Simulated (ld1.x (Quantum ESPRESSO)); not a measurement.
# Pseudopotential generation for technetium: PAW, PBE, part 2 of 2

Task: generate the file, and judge it by its errors in other configurations, its logarithmic derivatives, its ghosts and its cutoff.

ld1.x (Quantum ESPRESSO) 7.5; PBE, scalar-relativistic. The steps go on from the part before.

### Step 3. Configuration tests

The input, Tc.test.in:

```
 &input
   title='Tc', zed=43., rel=1, dft='PBE', iswitch=2,
   config='[Kr] 4d5 5s2 5p0'
 /
 &test
   file_pseudo='Tc.UPF', nconf=8,
   configts(1)='4s2 4p6 4d5 5s2 5p0',
   configts(2)='4s2 4p6 4d5 5s1 5p0',
   configts(3)='4s2 4p6 4d5 5s0 5p0',
   configts(4)='4s2 4p6 4d4 5s0 5p0',
   configts(5)='4s2 4p6 4d4 5s2 5p0',
   configts(6)='4s2 4p6 4d3 5s0 5p0',
   configts(7)='4s2 4p6 4d5 5s0 5p1',
   configts(8)='4s2 4p6 4d5 5s0 5p2'
 /
```

On the command line:

```bash
$ ld1.x < Tc.test.in > Tc.test.out
```

Tc.test.out, the pseudopotential blocks:

```text
     ---------------------- Testing the pseudopotential ----------------------

     Tc
     scalar relativistic calculation

     atomic number is 43.00   valence charge is 15.00
     dft =SLA  PW   PBX  PBC   lsd =0 sic =0 latt =0  beta=0.20 tr2=1.0E-14
     mesh =1231 r(mesh) = 100.86670 xmin = -7.00 dx = 0.01250

     n l     nl             e AE (Ry)        e PS (Ry)    De AE-PS (Ry)
     1 0     4S   1( 2.00)       -5.39325       -5.39322       -0.00004
     2 1     4P   1( 6.00)       -3.33261       -3.33258       -0.00003
     3 2     4D   1( 5.00)       -0.48964       -0.48963       -0.00002
     2 0     5S   1( 2.00)       -0.37064       -0.37064       -0.00000
     3 1     5P   1( 0.00)       -0.10285       -0.10285       -0.00000

     eps = 1.0E-17  iter =  6

     Etot =   -8571.189731 Ry,   -4285.594865 Ha, -116616.977176 eV
     Etotps =  -395.479470 Ry,    -197.739735 Ha,   -5380.772312 eV

     Ekin =     224.471995 Ry,     112.235998 Ha,    3054.097082 eV
     Encl =    -496.313346 Ry,    -248.156673 Ha,   -6752.687077 eV
     Ehrt =     132.778042 Ry,      66.389021 Ha,    1806.537293 eV
     Ecxc =    -256.416162 Ry,    -128.208081 Ha,   -3488.719610 eV

     ---------------------- End of pseudopotential test ----------------------

     ---------------------- Testing the pseudopotential ----------------------

     Tc
     scalar relativistic calculation

     atomic number is 43.00   valence charge is 15.00
     dft =SLA  PW   PBX  PBC   lsd =0 sic =0 latt =0  beta=0.20 tr2=1.0E-14
     mesh =1231 r(mesh) = 100.86670 xmin = -7.00 dx = 0.01250

     n l     nl             e AE (Ry)        e PS (Ry)    De AE-PS (Ry)
     1 0     4S   1( 2.00)       -5.94928       -5.94911       -0.00017
     2 1     4P   1( 6.00)       -3.88973       -3.88948       -0.00025
     3 2     4D   1( 5.00)       -1.03602       -1.03602        0.00001
     2 0     5S   1( 1.00)       -0.83742       -0.83738       -0.00004
     3 1     5P   1( 0.00)       -0.50476       -0.50475       -0.00001

     eps = 4.9E-15  iter = 13

     Etot =   -8570.590496 Ry,   -4285.295248 Ha, -116608.824173 eV
     Etotps =  -394.880160 Ry,    -197.440080 Ha,   -5372.618276 eV
     dEtot_ae =       0.599235 Ry
     dEtot_ps =       0.599311 Ry,   Delta E=      -0.000076 Ry

     Ekin =     223.749051 Ry,     111.874526 Ha,    3044.260929 eV
     Encl =    -487.363078 Ry,    -243.681539 Ha,   -6630.912484 eV
     Ehrt =     124.789291 Ry,      62.394645 Ha,    1697.844792 eV
     Ecxc =    -256.055423 Ry,    -128.027712 Ha,   -3483.811513 eV

     ---------------------- End of pseudopotential test ----------------------

     ---------------------- Testing the pseudopotential ----------------------

     Tc
     scalar relativistic calculation

     atomic number is 43.00   valence charge is 15.00
     dft =SLA  PW   PBX  PBC   lsd =0 sic =0 latt =0  beta=0.20 tr2=1.0E-14
     mesh =1231 r(mesh) = 100.86670 xmin = -7.00 dx = 0.01250

     n l     nl             e AE (Ry)        e PS (Ry)    De AE-PS (Ry)
     1 0     4S   1( 2.00)       -6.58649       -6.58623       -0.00026
     2 1     4P   1( 6.00)       -4.52668       -4.52620       -0.00048
     3 2     4D   1( 5.00)       -1.65381       -1.65381       -0.00000
     2 0     5S   1( 0.00)       -1.35329       -1.35319       -0.00010
     3 1     5P   1( 0.00)       -0.96265       -0.96276        0.00011

     eps = 9.6E-15  iter = 13

     Etot =   -8569.498933 Ry,   -4284.749466 Ha, -116593.972699 eV
     Etotps =  -393.788528 Ry,    -196.894264 Ha,   -5357.765865 eV
     dEtot_ae =       1.690798 Ry
     dEtot_ps =       1.690943 Ry,   Delta E=      -0.000145 Ry

     Ekin =     222.426255 Ry,     111.213128 Ha,    3026.263373 eV
     Encl =    -476.793922 Ry,    -238.396961 Ha,   -6487.111789 eV
     Ehrt =     116.242951 Ry,      58.121476 Ha,    1581.565924 eV
     Ecxc =    -255.663812 Ry,    -127.831906 Ha,   -3478.483373 eV

     ---------------------- End of pseudopotential test ----------------------

     ---------------------- Testing the pseudopotential ----------------------

     Tc
     scalar relativistic calculation

     atomic number is 43.00   valence charge is 15.00
     dft =SLA  PW   PBX  PBC   lsd =0 sic =0 latt =0  beta=0.20 tr2=1.0E-14
     mesh =1231 r(mesh) = 100.86670 xmin = -7.00 dx = 0.01250

     n l     nl             e AE (Ry)        e PS (Ry)    De AE-PS (Ry)
     1 0     4S   1( 2.00)       -7.61964       -7.62044        0.00079
     2 1     4P   1( 6.00)       -5.54023       -5.54077        0.00054
     3 2     4D   1( 4.00)       -2.58376       -2.58421        0.00044
     2 0     5S   1( 0.00)       -2.04005       -2.03987       -0.00018
     3 1     5P   1( 0.00)       -1.57145       -1.57346        0.00201

     eps = 6.2E-15  iter = 22

     Etot =   -8567.389098 Ry,   -4283.694549 Ha, -116565.266936 eV
     Etotps =  -391.678376 Ry,    -195.839188 Ha,   -5329.055784 eV
     dEtot_ae =       3.800633 Ry
     dEtot_ps =       3.801095 Ry,   Delta E=      -0.000462 Ry

     Ekin =     220.161734 Ry,     110.080867 Ha,    2995.452993 eV
     Encl =    -460.751300 Ry,    -230.375650 Ha,   -6268.840787 eV
     Ehrt =     103.619760 Ry,      51.809880 Ha,    1409.818654 eV
     Ecxc =    -254.708570 Ry,    -127.354285 Ha,   -3465.486643 eV

     ---------------------- End of pseudopotential test ----------------------

     ---------------------- Testing the pseudopotential ----------------------

     Tc
     scalar relativistic calculation

     atomic number is 43.00   valence charge is 15.00
     dft =SLA  PW   PBX  PBC   lsd =0 sic =0 latt =0  beta=0.20 tr2=1.0E-14
     mesh =1231 r(mesh) = 100.86670 xmin = -7.00 dx = 0.01250

     n l     nl             e AE (Ry)        e PS (Ry)    De AE-PS (Ry)
     1 0     4S   1( 2.00)       -6.23345       -6.23443        0.00098
     2 1     4P   1( 6.00)       -4.15855       -4.15952        0.00097
     3 2     4D   1( 4.00)       -1.24654       -1.24700        0.00047
     2 0     5S   1( 2.00)       -0.93011       -0.93017        0.00006
     3 1     5P   1( 0.00)       -0.56721       -0.56756        0.00035

     eps = 6.9E-15  iter = 13

     Etot =   -8570.334039 Ry,   -4285.167019 Ha, -116605.334895 eV
     Etotps =  -394.623603 Ry,    -197.311802 Ha,   -5369.127642 eV
     dEtot_ae =       0.855692 Ry
     dEtot_ps =       0.855867 Ry,   Delta E=      -0.000176 Ry

     Ekin =     223.605786 Ry,     111.802893 Ha,    3042.311711 eV
     Encl =    -483.962084 Ry,    -241.981042 Ha,   -6584.639594 eV
     Ehrt =     121.375322 Ry,      60.687661 Ha,    1651.395380 eV
     Ecxc =    -255.642627 Ry,    -127.821314 Ha,   -3478.195138 eV

     ---------------------- End of pseudopotential test ----------------------

     ---------------------- Testing the pseudopotential ----------------------

     Tc
     scalar relativistic calculation

     atomic number is 43.00   valence charge is 15.00
     dft =SLA  PW   PBX  PBC   lsd =0 sic =0 latt =0  beta=0.20 tr2=1.0E-14
     mesh =1231 r(mesh) = 100.86670 xmin = -7.00 dx = 0.01250

     n l     nl             e AE (Ry)        e PS (Ry)    De AE-PS (Ry)
     1 0     4S   1( 2.00)       -8.75929       -8.76239        0.00311
     2 1     4P   1( 6.00)       -6.65474       -6.65738        0.00264
     3 2     4D   1( 3.00)       -3.61040       -3.61208        0.00168
     2 0     5S   1( 0.00)       -2.79442       -2.79403       -0.00038
     3 1     5P   1( 0.00)       -2.25340       -2.26133        0.00793  !

     eps = 2.1E-15  iter = 11

     Etot =   -8564.299578 Ry,   -4282.149789 Ha, -116523.231876 eV
     Etotps =  -388.587623 Ry,    -194.293811 Ha,   -5287.003949 eV
     dEtot_ae =       6.890152 Ry
     dEtot_ps =       6.891848 Ry,   Delta E=      -0.001695 Ry

     Ekin =     216.545744 Ry,     108.272872 Ha,    2946.254943 eV
     Encl =    -442.258203 Ry,    -221.129101 Ha,   -6017.229386 eV
     Ehrt =      90.720143 Ry,      45.360072 Ha,    1234.310427 eV
     Ecxc =    -253.595308 Ry,    -126.797654 Ha,   -3450.339933 eV

     ---------------------- End of pseudopotential test ----------------------

     ---------------------- Testing the pseudopotential ----------------------

     Tc
     scalar relativistic calculation

     atomic number is 43.00   valence charge is 15.00
     dft =SLA  PW   PBX  PBC   lsd =0 sic =0 latt =0  beta=0.20 tr2=1.0E-14
     mesh =1231 r(mesh) = 100.86670 xmin = -7.00 dx = 0.01250

     n l     nl             e AE (Ry)        e PS (Ry)    De AE-PS (Ry)
     1 0     4S   1( 2.00)       -6.04428       -6.04366       -0.00062
     2 1     4P   1( 6.00)       -3.98441       -3.98374       -0.00067
     3 2     4D   1( 5.00)       -1.12230       -1.12201       -0.00029
     2 0     5S   1( 0.00)       -0.89394       -0.89379       -0.00015
     3 1     5P   1( 1.00)       -0.55286       -0.55279       -0.00007

     eps = 5.9E-15  iter = 12

     Etot =   -8570.253700 Ry,   -4285.126850 Ha, -116604.241833 eV
     Etotps =  -394.543390 Ry,    -197.271695 Ha,   -5368.036292 eV
     dEtot_ae =       0.936030 Ry
     dEtot_ps =       0.936080 Ry,   Delta E=      -0.000050 Ry

     Ekin =     223.430164 Ry,     111.715082 Ha,    3039.922242 eV
     Encl =    -485.533213 Ry,    -242.766606 Ha,   -6606.015895 eV
     Ehrt =     123.522677 Ry,      61.761339 Ha,    1680.611640 eV
     Ecxc =    -255.963018 Ry,    -127.981509 Ha,   -3482.554280 eV

     ---------------------- End of pseudopotential test ----------------------

     ---------------------- Testing the pseudopotential ----------------------

     Tc
     scalar relativistic calculation

     atomic number is 43.00   valence charge is 15.00
     dft =SLA  PW   PBX  PBC   lsd =0 sic =0 latt =0  beta=0.20 tr2=1.0E-14
     mesh =1231 r(mesh) = 100.86670 xmin = -7.00 dx = 0.01250

     n l     nl             e AE (Ry)        e PS (Ry)    De AE-PS (Ry)
     1 0     4S   1( 2.00)       -5.59784       -5.59733       -0.00051
     2 1     4P   1( 6.00)       -3.53746       -3.53697       -0.00049
     3 2     4D   1( 5.00)       -0.67919       -0.67899       -0.00021
     2 0     5S   1( 0.00)       -0.49401       -0.49394       -0.00007
     3 1     5P   1( 2.00)       -0.19671       -0.19667       -0.00004

     eps = 1.4E-16  iter = 15

     Etot =   -8570.622968 Ry,   -4285.311484 Ha, -116609.265980 eV
     Etotps =  -394.912653 Ry,    -197.456327 Ha,   -5373.060371 eV
     dEtot_ae =       0.566762 Ry
     dEtot_ps =       0.566817 Ry,   Delta E=      -0.000055 Ry

     Ekin =     223.884509 Ry,     111.942254 Ha,    3046.103919 eV
     Encl =    -492.486084 Ry,    -246.243042 Ha,   -6700.614529 eV
     Ehrt =     129.920764 Ry,      64.960382 Ha,    1767.662050 eV
     Ecxc =    -256.231842 Ry,    -128.115921 Ha,   -3486.211812 eV

     ---------------------- End of pseudopotential test ----------------------
```

The tests as a table, with energies relative to 4s2 4p6 4d5 5s2 5p0.

```tsv
valence configuration	charge	ΔE all-electron (eV)	error AE − PS (meV)
4s2 4p6 4d5 5s1 5p0	+1	8.153	-1.0
4s2 4p6 4d5 5s0 5p0	+2	23.004	-2.0
4s2 4p6 4d4 5s0 5p0	+3	51.710	-6.3
4s2 4p6 4d4 5s2 5p0	+1	11.642	-2.4
4s2 4p6 4d3 5s0 5p0	+4	93.745	-23
4s2 4p6 4d5 5s0 5p1	+1	12.735	-0.7
4s2 4p6 4d5 5s0 5p2	0	7.711	-0.7
```

### Step 4. Does it scatter like the atom?

Taken from the files of the generation run. The phase is arctan(r·u′/u) with u = r·R, unwrapped, with energies in Ry. A pole is an energy at which the radial function vanishes at the test radius. The pseudo phase is shifted by a multiple of π to meet the all-electron one at the reference energy. Levels narrower than the energy grid can be missing from the poles. Left out: d, where the overlap operator is not positive , so their phases aren't trusted. The last column is the largest difference on the grid between −1 and +1 Ry.

| channel | radius (bohr) | reference (Ry) | poles AE | poles PS | window around the reference with phases within 0.05 rad (Ry) | largest difference near zero (rad) |
| --- | --- | --- | --- | --- | --- | --- |
| s | 2.64 | -0.37 | -5.37, 2.27 | -5.37, 2.30 | the whole range | 0.001 |
| p | 2.64 | -0.10 | -3.27, 3.50 | -3.27, 3.11 | below 3.8 | 0.018 |

Phases (rad) along the scan:

```
E (Ry)    p AE    p PS    s AE    s PS
 -7.00   1.418   1.418   1.412   1.412
 -6.48   1.411   1.410   1.403   1.403
 -5.96   1.402   1.402   1.388   1.388
 -5.44   1.392   1.391   1.102   1.102
 -4.92   1.378   1.377  -1.745  -1.745
 -4.40   1.359   1.358  -1.767  -1.767
 -3.88   1.317   1.316  -1.787  -1.786
 -3.36  -1.051  -1.051  -1.810  -1.810
 -2.84  -1.756  -1.757  -1.841  -1.841
 -2.32  -1.806  -1.807  -1.885  -1.885
 -1.80  -1.851  -1.852  -1.954  -1.954
 -1.28  -1.910  -1.911  -2.081  -2.081
 -0.76  -2.004  -2.005  -2.383  -2.383
 -0.24  -2.188  -2.188  -3.259  -3.259
  0.28  -2.661  -2.663  -4.149  -4.149
  0.80  -3.671  -3.688  -4.459  -4.458
  1.32  -4.261  -4.281  -4.592  -4.590
  1.84  -4.482  -4.502  -4.668  -4.666
  2.36  -4.590  -4.614  -4.721  -4.718
  2.88  -4.657  -4.686  -4.764  -4.760
  3.40  -4.704  -4.743  -4.804  -4.798
  3.92  -4.743  -4.800  -4.847  -4.839
  4.44  -4.779  -4.870  -4.901  -4.887
  4.96  -4.817  -4.988  -4.979  -4.953
```

### Step 5. Cutoff and ghost test in a Bessel basis

This step uses the generator's waves and projectors in a separate script. Basis: spherical Bessel functions vanishing at 20 bohr, q² up to the cutoff; potential fixed at the reference.

No cutoffs are read. The overlap operator is not positive in d (lowest eigenvalue -0.564), so the test is not defined there. The ghost test is not conclusive.

### Step 6. What came out

What follows sums up all 2 parts.

| quantity | value |
| --- | --- |
| cutoffs | not determined |
| bound ghosts | not determined |
| largest test error (AE − PS) | -23 meV, for 4s2 4p6 4d3 5s0 5p0 |
| largest phase difference near zero energy, channels read | 0.018 rad |
| lowest eigenvalue of the overlap (Bessel basis) | -0.564 (d) |
| density cutoff estimated by the generator | 224 Ry |

**Reading.** The overlap operator is not positive definite in d, so a plane-wave run would break down once the basis is large enough. By total energies transferability is good: the largest error is 23 meV on 93.7 eV, for 4s2 4p6 4d3 5s0 5p0. No cutoffs are read. Ghosts could not be judged. Near zero energy the phases of the channels with partial waves that could be evaluated agree within 0.018 rad.

The run behind this took 2.3 s of wall time on one thread of Arm Neoverse V1. The machine was shared with other jobs, which can slow a run.
